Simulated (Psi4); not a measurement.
# GaF (SMILES [F][Ga]) at r2SCAN/def2-QZVP (sweep point 5)

Aim: the vertical ionisation energy of GaF at r2SCAN/def2-QZVP (sweep point 5), from 2 runs. 

The results are computed with Psi4 1.11.

**1. The structure to begin with**

GaF: 2 atoms, total charge 0, spin state singlet. As SMILES, `[F][Ga]`. The shape comes from GFN2-xTB, which is rough for such elements, and wasn't checked as a minimum.

Bond lengths: F1–Ga2 1.799 Å.

**2. The energy at r2SCAN/def2-QZVP (sweep point 5)**

File calc.py:

```python
import psi4

psi4.set_memory(1600000000)
psi4.set_num_threads(1)
psi4.core.set_output_file('output.dat', False)

m = psi4.geometry("""
0 1
F      0.000000     0.000000     0.000000
Ga     0.000000     0.000000     1.799150
symmetry c1
""")

psi4.set_options({
    'basis': 'def2-QZVP',
    'puream': True,
    'scf_type': 'pk',
    'dft_radial_points': 99,
    'dft_spherical_points': 590,
})

E, wfn = psi4.energy('r2scan', return_wfn=True)
print(f'total energy {E:.8f} hartree = {E * 27.211386:.5f} eV')
```

Run with:

```
python calc.py
```

output.dat:

```text
[...]
  Running in c1 symmetry.
[...]
  Nuclear repulsion =   82.061218784942895
[...]
  Multiplicity = 1
[...]
  Nalpha       = 20
  Nbeta        = 20
[...]
    Number of basis functions: 132
[...]
   @RKS iter   1: -2022.68233041307053   -1.40305e+00   2.90132e-02 ADIIS/DIIS
[...]
   @RKS iter   9: -2024.79106252736256   -6.13231e-08   9.37475e-07 DIIS
[...]
    Orbital Energies [Eh]
    ---------------------
    Doubly Occupied:
       1A   -371.984780     2A    -45.729785     3A    -40.452574
       4A    -40.452574     5A    -40.449651     6A    -24.424247
       7A     -5.440502     8A     -3.707119     9A     -3.707119
      10A     -3.698436    11A     -1.069224    12A     -0.754440
      13A     -0.754440    14A     -0.748429    15A     -0.748429
      16A     -0.744438    17A     -0.401729    18A     -0.331429
      19A     -0.331429    20A     -0.260080
[...]
  @RKS Final Energy: -2024.79106252736256
   => Energetics <=
    Nuclear Repulsion Energy =             82.0612187849428949
    One-Electron Energy =               -2988.1929725984268771
    Two-Electron Energy =                 966.8290870552771139
    DFT Exchange-Correlation Energy =     -85.4883957691556020
    Empirical Dispersion Energy =           0.0000000000000000
    VV10 Nonlocal Energy =                  0.0000000000000000
    Total Energy =                      -2024.7910625273625556
[...]
 Multipole Moments:
 ------------------------------------------------------------------------------------
     Multipole            Electronic (a.u.)      Nuclear  (a.u.)        Total (a.u.)
 ------------------------------------------------------------------------------------
 L = 1.  Multiply by 2.5417464519 to convert [e a0] to [Debye]
 Dipole X            :          0.0000000            0.0000000            0.0000000
 Dipole Y            :         -0.0000000            0.0000000           -0.0000000
 Dipole Z            :          2.0803938           -1.2134090            0.8669848
 Magnitude           :                                                    0.8669848
[...]
```

Standard output:

```text
total energy -2024.79106253 hartree = -55097.37117 eV
```

Wall time 19 s (1 thread of Intel Xeon Platinum 8375C at 2.90GHz (Ice Lake), shared host); peak memory 1 GiB.

**3. The doublet cation, same level**

File run.py:

```python
import psi4

psi4.set_memory(1600000000)
psi4.set_num_threads(1)
psi4.core.set_output_file('fga.out', False)

mol = psi4.geometry("""
1 2
F      0.000000     0.000000     0.000000
Ga     0.000000     0.000000     1.799150
symmetry c1
""")

psi4.set_options({
    'reference': 'uks',
    'puream': True,
    'scf_type': 'pk',
    'dft_radial_points': 99,
    'dft_spherical_points': 590,
    'maxiter': 150,
})

e, wfn = psi4.energy('r2scan/def2-QZVP', return_wfn=True)
print('E =', round(e, 9))
```

Run with:

```
python run.py
```

fga.out:

```text
[...]
  Running in c1 symmetry.
[...]
  Nuclear repulsion =   82.061218784942895
[...]
  Multiplicity = 2
[...]
  Nalpha       = 20
  Nbeta        = 19
[...]
    Number of basis functions: 132
[...]
   @UKS iter   1: -2022.12613461764727   -8.46849e-01   2.92282e-02 DIIS/ADIIS
[...]
   @UKS iter  11: -2024.40742119891524   -1.34626e-08   2.83124e-07 DIIS
[...]
   @S^2 Observed:                7.555728580E-01
[...]
    Orbital Energies [Eh]
    ---------------------
    Alpha Occupied:
       1A   -372.340642     2A    -46.080312     3A    -40.803653
       4A    -40.803653     5A    -40.801049     6A    -24.737842
       7A     -5.793159     8A     -4.060000     9A     -4.060000
      10A     -4.051050    11A     -1.371369    12A     -1.106362
      13A     -1.106362    14A     -1.100482    15A     -1.100482
      16A     -1.095798    17A     -0.712859    18A     -0.615371
      19A     -0.615371    20A     -0.587678
    Alpha Virtual:
      21A     -0.350192    22A     -0.350192    23A     -0.238256
      24A     -0.071254    25A     -0.015323    26A     -0.015321
[...]
  @UKS Final Energy: -2024.40742119891524
   => Energetics <=
    Nuclear Repulsion Energy =             82.0612187849428949
    One-Electron Energy =               -2974.8074002815396852
    Two-Electron Energy =                 953.5511285501622751
    DFT Exchange-Correlation Energy =     -85.2123682524806441
    Empirical Dispersion Energy =           0.0000000000000000
    VV10 Nonlocal Energy =                  0.0000000000000000
    Total Energy =                      -2024.4074211989152445
[...]
 Multipole Moments:
 ------------------------------------------------------------------------------------
     Multipole            Electronic (a.u.)      Nuclear  (a.u.)        Total (a.u.)
 ------------------------------------------------------------------------------------
 L = 1.  Multiply by 2.5417464519 to convert [e a0] to [Debye]
 Dipole X            :          0.0000000            0.0000000            0.0000000
 Dipole Y            :         -0.0000000            0.0000000           -0.0000000
 Dipole Z            :          2.6879599           -1.2134090            1.4745509
 Magnitude           :                                                    1.4745509
[...]
```

The script printed:

```text
E = -2024.407421199
```

It took 29 s on 1 thread of Intel Xeon Platinum 8375C at 2.90GHz (Ice Lake), shared host; peak memory 1 GiB.

**4. Outcome**

At r2SCAN/def2-QZVP (sweep point 5):

```
                                          quantity           value
                         singlet GaF: total energy  -2024.79106 Eh
                        singlet GaF: dipole moment          2.20 D
                          singlet GaF: HOMO energy        -7.08 eV
                          singlet GaF: LUMO energy        -2.00 eV
                        singlet GaF: HOMO–LUMO gap         5.08 eV
                      doublet cation: total energy  -2024.40742 Eh
doublet cation: HOMO energy (highest over α and β)       -15.99 eV
 doublet cation: LUMO energy (lowest over α and β)       -13.70 eV
                              doublet cation: ⟨S²⟩           0.756
vertical ionisation energy (to the doublet cation)       10.439 eV
```

**Reading.** The vertical ionisation energy comes to 10.44 eV (241 kcal/mol). −ε(HOMO) before ionisation, 7.08 eV, is 3.36 eV below this ionisation energy.
